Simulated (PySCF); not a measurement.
# CH₈Ge₂S: core binding energies at several levels of theory, part 2 of 2

PySCF 2.14.0. Atoms count from 0. The steps go on from the part before.

## Step 8: Core holes by ΔSCF: SCAN, X2C

Job settings and geometry (Å):

```
{"job": {"kind": "xps", "basis": "pcX-1"}, "charge": 0, "multiplicity": 1}
C     -1.813747     0.317058     0.004462
Ge    -0.590281    -1.169643     0.306204
S      1.279027    -0.474576     1.326980
Ge     2.010990     0.965062    -0.204193
H     -1.369404     1.050158    -0.684097
H     -2.752569    -0.051256    -0.435881
H     -2.036146     0.817536     0.957268
H     -0.209117    -1.842380    -1.028331
H     -1.189370    -2.205250     1.273934
H      1.815623     0.368193    -1.611131
H      3.501510     1.184361     0.091208
H      1.254645     2.303677    -0.109810
```

Level: delta-SCF UKS SCAN, pcX-1 on the ionised atom, pcseg-1 elsewhere, spin-free X2C.

Standard output:

```text
ground state, core basis on atom 0 (C), 136 functions
  cycle   1  E = -4629.96875764  |g| = 4.55e-01
  cycle   2  E = -4629.89323860  |g| = 6.62e-01
  cycle   3  E = -4630.02469135  |g| = 6.96e-02
  cycle   4  E = -4630.02610102  |g| = 3.94e-02
  cycle   5  E = -4630.02659522  |g| = 7.83e-03
  cycle   6  E = -4630.02660686  |g| = 2.18e-03
  cycle   7  E = -4630.02661450  |g| = 5.70e-04
  cycle   8  E = -4630.02661371  |g| = 1.39e-04
  E(ground) = -4630.30394232 Eh
hole in C 1s of atom 0
  cycle   1  E = -4618.77868187  |g| = 1.50e+00
  cycle   2  E = -4617.91917460  |g| = 1.86e+00
  cycle   3  E = -4619.24510976  |g| = 4.32e-01
  cycle   4  E = -4619.26867036  |g| = 3.43e-01
  cycle   5  E = -4619.35177763  |g| = 5.93e-02
  cycle   6  E = -4619.35384894  |g| = 1.25e-02
  cycle   7  E = -4619.35394791  |g| = 4.76e-03
  cycle   8  E = -4619.35396301  |g| = 1.88e-03
  cycle   9  E = -4619.35396715  |g| = 8.00e-04
  cycle  10  E = -4619.35396686  |g| = 2.89e-04
  E(ion) = -4619.63078934 Eh   <S^2> = 0.7680   hole on atom = 1.000   binding energy = 290.431 eV
ground state, core basis on atom 2 (S), 148 functions
  cycle   1  E = -4630.17001161  |g| = 2.64e-01
  cycle   2  E = -4630.16888881  |g| = 7.79e-02
  cycle   3  E = -4630.16686104  |g| = 1.14e-01
  cycle   4  E = -4630.17082238  |g| = 6.82e-03
  cycle   5  E = -4630.17082455  |g| = 3.60e-03
  cycle   6  E = -4630.17082693  |g| = 2.91e-04
  E(ground) = -4630.43283743 Eh
hole in S 1s of atom 2
  cycle   1  E = -4537.94566250  |g| = 5.08e+00
  cycle   2  E = -4538.20390843  |g| = 2.17e+00
  cycle   3  E = -4538.47502127  |g| = 1.09e+00
  cycle   4  E = -4539.10705955  |g| = 3.56e-01
  cycle   5  E = -4539.17744076  |g| = 9.82e-02
  cycle   6  E = -4539.18195153  |g| = 3.94e-02
  cycle   7  E = -4539.18273917  |g| = 1.00e-02
  cycle   8  E = -4539.18278049  |g| = 6.03e-03
  cycle   9  E = -4539.18279607  |g| = 3.94e-04
  E(ion) = -4539.43774166 Eh   <S^2> = 0.7513   hole on atom = 1.000   binding energy = 2476.103 eV
hole in S 2p of atom 2
  cycle   1  E = -4623.50330801  |g| = 1.52e+00
  cycle   2  E = -4623.34953196  |g| = 1.30e+00
  cycle   3  E = -4623.89971118  |g| = 3.10e-01
  cycle   4  E = -4623.95431470  |g| = 1.16e-01
  cycle   5  E = -4623.96176076  |g| = 4.73e-02
  cycle   6  E = -4623.96301439  |g| = 1.11e-02
  cycle   7  E = -4623.96309378  |g| = 2.77e-03
  cycle   8  E = -4623.96309763  |g| = 1.07e-03
  cycle   9  E = -4623.96309626  |g| = 3.08e-04
  E(ion) = -4624.23332881 Eh   <S^2> = 0.7533   hole on atom = 1.001   binding energy = 168.697 eV
  2p3/2 = 168.452 eV   2p1/2 = 169.689 eV
```

It took 16 s on 1 thread of Arm Neoverse V1, shared host; peak memory 0.42 GiB.

Binding energies by hole, beside the orbital energy of the ground state; the difference holds orbital relaxation and, for a density functional, its self-interaction error:

| hole | stands for | environment | ΔSCF (eV; 2p as the shell's mean) | −ε (eV) | ⟨S²⟩ |
| --- | --- | --- | --- | --- | --- |
| C1s on C0 | C0 | methyl carbon bonded to Ge | 290.43 | 273.7 | 0.768 |
| S1s on S2 | S2 | sulfur bonded to 2 Ge | 2476.10 | 2414.6 | 0.751 |
| S2p on S2 | S2 | sulfur bonded to 2 Ge | 168.86 | 157.8 | 0.753 |

With the spin-orbit splitting: S2 2p3/2 168.45, 2p1/2 169.69 eV. The table gives each 2p level as the mean over the whole 2p shell (two parts 2p3/2, one part 2p1/2), which differs a little from the single hole in the log.

## Step 9: Core holes by ΔSCF: SCAN, X2C

Settings changed since step 8:

```diff
@@ -1,2 +1,2 @@
-{"job": {"kind": "xps", "basis": "pcX-1"}, "charge": 0, "multiplicity": 1}
+{"job": {"kind": "xps", "basis": "def2-TZVP"}, "charge": 0, "multiplicity": 1}
 C     -1.813747     0.317058     0.004462
```

Method: delta-SCF UKS SCAN, def2-TZVP on the ionised atom, pcseg-1 elsewhere, spin-free X2C.

Standard output:

```text
ground state, core basis on atom 0 (C), 143 functions
  cycle   1  E = -4629.98471519  |g| = 4.71e-01
  cycle   2  E = -4629.90466597  |g| = 6.83e-01
  cycle   3  E = -4630.04414064  |g| = 6.96e-02
  cycle   4  E = -4630.04557031  |g| = 3.87e-02
  cycle   5  E = -4630.04605237  |g| = 8.29e-03
  cycle   6  E = -4630.04606562  |g| = 2.18e-03
  cycle   7  E = -4630.04607005  |g| = 6.08e-04
  cycle   8  E = -4630.04606630  |g| = 1.72e-04
  E(ground) = -4630.32371650 Eh
hole in C 1s of atom 0
  cycle   1  E = -4618.79640259  |g| = 1.47e+00
  cycle   2  E = -4617.98603491  |g| = 1.71e+00
  cycle   3  E = -4619.22310515  |g| = 4.74e-01
  cycle   4  E = -4619.28109121  |g| = 3.26e-01
  cycle   5  E = -4619.35505260  |g| = 6.11e-02
  cycle   6  E = -4619.35730814  |g| = 1.34e-02
  cycle   7  E = -4619.35742279  |g| = 4.56e-03
  cycle   8  E = -4619.35743518  |g| = 2.06e-03
  cycle   9  E = -4619.35744023  |g| = 7.93e-04
  cycle  10  E = -4619.35743994  |g| = 3.18e-04
  E(ion) = -4619.63438439 Eh   <S^2> = 0.7668   hole on atom = 1.000   binding energy = 290.872 eV
ground state, core basis on atom 2 (S), 145 functions
  cycle   1  E = -4630.06001108  |g| = 4.59e-02
  cycle   2  E = -4630.05903656  |g| = 6.81e-02
  cycle   3  E = -4630.06059680  |g| = 1.01e-02
  cycle   4  E = -4630.06060907  |g| = 3.26e-03
  cycle   5  E = -4630.06060780  |g| = 4.90e-04
  E(ground) = -4630.32521785 Eh
hole in S 1s of atom 2
  cycle   1  E = -4537.81599170  |g| = 3.45e+00
  cycle   2  E = -4537.92861089  |g| = 1.81e+00
  cycle   3  E = -4538.36515583  |g| = 9.18e-01
  cycle   4  E = -4538.88702136  |g| = 2.30e-01
  cycle   5  E = -4538.91357567  |g| = 9.76e-02
  cycle   6  E = -4538.91930203  |g| = 1.36e-02
  cycle   7  E = -4538.91936417  |g| = 6.45e-03
  cycle   8  E = -4538.91938592  |g| = 2.38e-03
  cycle   9  E = -4538.91939188  |g| = 4.18e-04
  E(ion) = -4539.17851103 Eh   <S^2> = 0.7512   hole on atom = 1.000   binding energy = 2480.228 eV
hole in S 2p of atom 2
  cycle   1  E = -4623.38707392  |g| = 1.47e+00
  cycle   2  E = -4623.16686382  |g| = 1.25e+00
  cycle   3  E = -4623.74898340  |g| = 3.58e-01
  cycle   4  E = -4623.83038786  |g| = 1.18e-01
  cycle   5  E = -4623.83809742  |g| = 5.05e-02
  cycle   6  E = -4623.83963478  |g| = 6.48e-03
  cycle   7  E = -4623.83965427  |g| = 3.40e-03
  cycle   8  E = -4623.83966438  |g| = 9.07e-04
  cycle   9  E = -4623.83966680  |g| = 3.76e-04
  E(ion) = -4624.11284511 Eh   <S^2> = 0.7535   hole on atom = 1.001   binding energy = 169.047 eV
  2p3/2 = 168.792 eV   2p1/2 = 170.007 eV
```

Wall time 18 s (1 thread of Arm Neoverse V1, shared host); peak memory 0.43 GiB.

Binding energies by hole, beside the orbital energy of the ground state; the difference holds orbital relaxation and, for a density functional, its self-interaction error:

| hole | stands for | environment | ΔSCF (eV; 2p as the shell's mean) | −ε (eV) | ⟨S²⟩ |
| --- | --- | --- | --- | --- | --- |
| C1s on C0 | C0 | methyl carbon bonded to Ge | 290.87 | 273.7 | 0.767 |
| S1s on S2 | S2 | sulfur bonded to 2 Ge | 2480.23 | 2415.8 | 0.751 |
| S2p on S2 | S2 | sulfur bonded to 2 Ge | 169.20 | 157.9 | 0.754 |

With the spin-orbit splitting: S2 2p3/2 168.79, 2p1/2 170.01 eV. The table gives each 2p level as the mean over the whole 2p shell (two parts 2p3/2, one part 2p1/2), which differs a little from the single hole in the log.

## Step 10: Core-electron binding energies: SCAN, non-relativistic

Settings changed since step 9:

```diff
@@ -1,2 +1,2 @@
-{"job": {"kind": "xps", "basis": "def2-TZVP"}, "charge": 0, "multiplicity": 1}
+{"job": {"kind": "xps", "x2c": false}, "charge": 0, "multiplicity": 1}
 C     -1.813747     0.317058     0.004462
```

With the program's defaults for keys left out, this is: delta-SCF UKS SCAN, pcX-2 on the ionised atom, pcseg-1 elsewhere, non-relativistic.

Standard output:

```text
ground state, core basis on atom 0 (C), 157 functions
  cycle   1  E = -4594.53642466  |g| = 5.22e-01
  cycle   2  E = -4594.45298094  |g| = 7.22e-01
  cycle   3  E = -4594.60418080  |g| = 8.43e-02
  cycle   4  E = -4594.60632675  |g| = 4.23e-02
  cycle   5  E = -4594.60689589  |g| = 1.07e-02
  cycle   6  E = -4594.60691685  |g| = 2.92e-03
  cycle   7  E = -4594.60691610  |g| = 9.30e-04
  cycle   8  E = -4594.60692638  |g| = 2.12e-04
  E(ground) = -4594.88085780 Eh
hole in C 1s of atom 0
  cycle   1  E = -4583.36088569  |g| = 1.50e+00
  cycle   2  E = -4582.51033353  |g| = 1.87e+00
  cycle   3  E = -4583.83825521  |g| = 4.16e-01
  cycle   4  E = -4583.85599789  |g| = 3.39e-01
  cycle   5  E = -4583.93637634  |g| = 5.91e-02
  cycle   6  E = -4583.93824449  |g| = 1.27e-02
  cycle   7  E = -4583.93833758  |g| = 6.31e-03
  cycle   8  E = -4583.93836218  |g| = 1.94e-03
  cycle   9  E = -4583.93836685  |g| = 8.78e-04
  cycle  10  E = -4583.93836790  |g| = 3.14e-04
  E(ion) = -4584.21192151 Eh   <S^2> = 0.7683   hole on atom = 1.000   binding energy = 290.317 eV
ground state, core basis on atom 2 (S), 168 functions
  cycle   1  E = -4594.63330794  |g| = 5.31e-02
  cycle   2  E = -4594.63251066  |g| = 6.95e-02
  cycle   3  E = -4594.63371608  |g| = 1.20e-02
  cycle   4  E = -4594.63376265  |g| = 2.50e-03
  cycle   5  E = -4594.63376181  |g| = 7.34e-04
  cycle   6  E = -4594.63375906  |g| = 1.05e-04
  E(ground) = -4594.89513154 Eh
hole in S 1s of atom 2
  cycle   1  E = -4502.70295891  |g| = 5.04e+00
  cycle   2  E = -4502.89071739  |g| = 2.20e+00
  cycle   3  E = -4503.13909252  |g| = 1.14e+00
  cycle   4  E = -4503.85144305  |g| = 3.65e-01
  cycle   5  E = -4503.92479535  |g| = 1.14e-01
  cycle   6  E = -4503.93062931  |g| = 3.98e-02
  cycle   7  E = -4503.93133497  |g| = 1.06e-02
  cycle   8  E = -4503.93137333  |g| = 7.21e-03
  cycle   9  E = -4503.93140744  |g| = 5.01e-04
  cycle  10  E = -4503.93141011  |g| = 2.00e-04
  E(ion) = -4504.18430373 Eh   <S^2> = 0.7513   hole on atom = 1.000   binding energy = 2468.367 eV
hole in S 2p of atom 2
  cycle   1  E = -4587.96853641  |g| = 1.53e+00
  cycle   2  E = -4587.76759061  |g| = 1.34e+00
  cycle   3  E = -4588.35678424  |g| = 3.29e-01
  cycle   4  E = -4588.41836471  |g| = 1.27e-01
  cycle   5  E = -4588.42692014  |g| = 5.32e-02
  cycle   6  E = -4588.42845564  |g| = 1.36e-02
  cycle   7  E = -4588.42856736  |g| = 3.08e-03
  cycle   8  E = -4588.42857447  |g| = 1.35e-03
  cycle   9  E = -4588.42857793  |g| = 3.89e-04
  E(ion) = -4588.69767458 Eh   <S^2> = 0.7536   hole on atom = 1.001   binding energy = 168.641 eV
  2p3/2 = 168.377 eV   2p1/2 = 169.597 eV
```

Wall time 19 s (1 thread of Arm Neoverse V1, shared host); peak memory 0.51 GiB.

The holes in one table. −ε is the ground-state orbital energy:

| hole | stands for | environment | ΔSCF (eV; 2p as the shell's mean) | −ε (eV) | ⟨S²⟩ |
| --- | --- | --- | --- | --- | --- |
| C1s on C0 | C0 | methyl carbon bonded to Ge | 290.32 | 273.7 | 0.768 |
| S1s on S2 | S2 | sulfur bonded to 2 Ge | 2468.37 | 2407.2 | 0.751 |
| S2p on S2 | S2 | sulfur bonded to 2 Ge | 168.78 | 157.8 | 0.754 |

With the spin-orbit splitting: S2 2p3/2 168.38, 2p1/2 169.60 eV. The table gives each 2p level as the mean over the whole 2p shell (two parts 2p3/2, one part 2p1/2), which differs a little from the single hole in the log.

## Step 11: What came out

What follows sums up all 2 parts.

| quantity | value |
| --- | --- |
| point group | C1 |
| rotational constants (main isotopes) | 3.98, 0.96, 0.84 GHz |
| C1s binding energies, SCAN/pcX-2 | C0 290.42 eV |
| S1s binding energies, SCAN/pcX-2 | S2 2476.08 eV |
| S2p binding energies, SCAN/pcX-2 | S2 168.74 eV |
| C1s binding energies, B3LYP/pcX-2 | C0 290.49 eV |
| S1s binding energies, B3LYP/pcX-2 | S2 2473.89 eV |
| S2p binding energies, B3LYP/pcX-2 | S2 168.39 eV |
| C1s binding energies, PBE0/pcX-2 | C0 289.96 eV |
| S1s binding energies, PBE0/pcX-2 | S2 2473.32 eV |
| S2p binding energies, PBE0/pcX-2 | S2 168.25 eV |
| C1s binding energies, PBE/pcX-2 | C0 289.58 eV |
| S1s binding energies, PBE/pcX-2 | S2 2471.99 eV |
| S2p binding energies, PBE/pcX-2 | S2 167.88 eV |
| C1s binding energies, HF/pcX-2 | C0 290.29 eV |
| S1s binding energies, HF/pcX-2 | S2 2476.83 eV |
| S2p binding energies, HF/pcX-2 | S2 168.02 eV |
| C1s binding energies, SCAN/pcX-1 | C0 290.43 eV |
| S1s binding energies, SCAN/pcX-1 | S2 2476.10 eV |
| S2p binding energies, SCAN/pcX-1 | S2 168.86 eV |
| C1s binding energies, SCAN/def2-TZVP | C0 290.87 eV |
| S1s binding energies, SCAN/def2-TZVP | S2 2480.23 eV |
| S2p binding energies, SCAN/def2-TZVP | S2 169.20 eV |
| C1s binding energies, SCAN/pcX-2, non-relativistic | C0 290.32 eV |
| S1s binding energies, SCAN/pcX-2, non-relativistic | S2 2468.37 eV |
| S2p binding energies, SCAN/pcX-2, non-relativistic | S2 168.78 eV |

In words: Single values in the summary come from the first run of each kind that ended normally (SCAN/pcX-2), which need not be the best level. The optimisation took 3 steps and gained 0.115 eV; among the close pairs (by a distance rule), Ge3–H10 changed most, from 1.457 to 1.535 Å. No frequency check was run at this level, so the end point may be a saddle.
